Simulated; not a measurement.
# HfC5: the cost of one run

Method: DFT PBE, scalar-relativistic, plane waves, PAW.

### Step 1. The structure to begin with

The structure is cubic, space group F-43m (No. 216). The conventional cell has a = 6.885 Å, b = 6.885 Å, c = 6.885 Å, α = 90.00°, β = 90.00°, γ = 90.00°. Hf (site symmetry -43m) is surrounded by 16 C at 2.85 to 2.98 Å. C (site symmetry -43m) has 12 C at 2.85 Å and 4 Hf at 2.98 Å as nearest neighbours. C (site symmetry 3m) has 9 C at 2.43 to 2.85 Å and 3 Hf at 2.85 Å as nearest neighbours.

Coordinates:

```cif
data_structure
_symmetry_space_group_name_H-M 'P 1'
_symmetry_Int_Tables_number 1
_cell_length_a 4.8681
_cell_length_b 4.8681
_cell_length_c 4.8681
_cell_angle_alpha 60.000
_cell_angle_beta 60.000
_cell_angle_gamma 60.000
_cell_volume 81.58
loop_
_atom_site_label
_atom_site_type_symbol
_atom_site_fract_x
_atom_site_fract_y
_atom_site_fract_z
_atom_site_occupancy
Hf1 Hf 0.00000 0.00000 0.00000 1
C1 C 0.25000 0.25000 0.25000 1
C2 C 0.12500 0.62500 0.62500 1
C3 C 0.62500 0.62500 0.62500 1
C4 C 0.62500 0.12500 0.62500 1
C5 C 0.62500 0.62500 0.12500 1
```

The cell is invented: species swapped into a database cell of HoCu5 (F-43m, No. 216), with Hf on the Ho sites and C on the Cu sites. Lengths come from tabulated atomic sizes and are only a guess.

### Step 2. A first look at the guess

The input, input.yaml:

```yaml
crystal:
  lattice:
    - [0.0, 3.44228768, 3.44228768]
    - [3.44228768, 0.0, 3.44228768]
    - [3.44228768, 3.44228768, 0.0]
  atoms:
    - { symbol: Hf, position: [0.0, 0.0, 0.0] }
    - { symbol: C, position: [0.25, 0.25, 0.25] }
    - { symbol: C, position: [0.125, 0.625, 0.625] }
    - { symbol: C, position: [0.625, 0.625, 0.625] }
    - { symbol: C, position: [0.625, 0.125, 0.625] }
    - { symbol: C, position: [0.625, 0.625, 0.125] }
basis:
  ecutwfc: 420
kpoints:
  mp_grid: { grid: [4, 4, 4] }
hamiltonian:
  xc: pbe
scf:
  occupations: { method: gaussian, width: 0.1 }
  lower_state_search: "off"
output:
  forces: true
  stress: true
  eigenvalues: true
```

The run is started by

```console
$ dft run input.yaml --threads 1 --pin off --max-ram 2560MiB --backend cpu --events-out ev --progress --plain --runs-dir out
```

Q: Estimate wall time and peak memory on 1 thread of AMD EPYC 7R43 (Zen 3), shared host.

About 3.1 s, with a peak of 0.36 GiB.
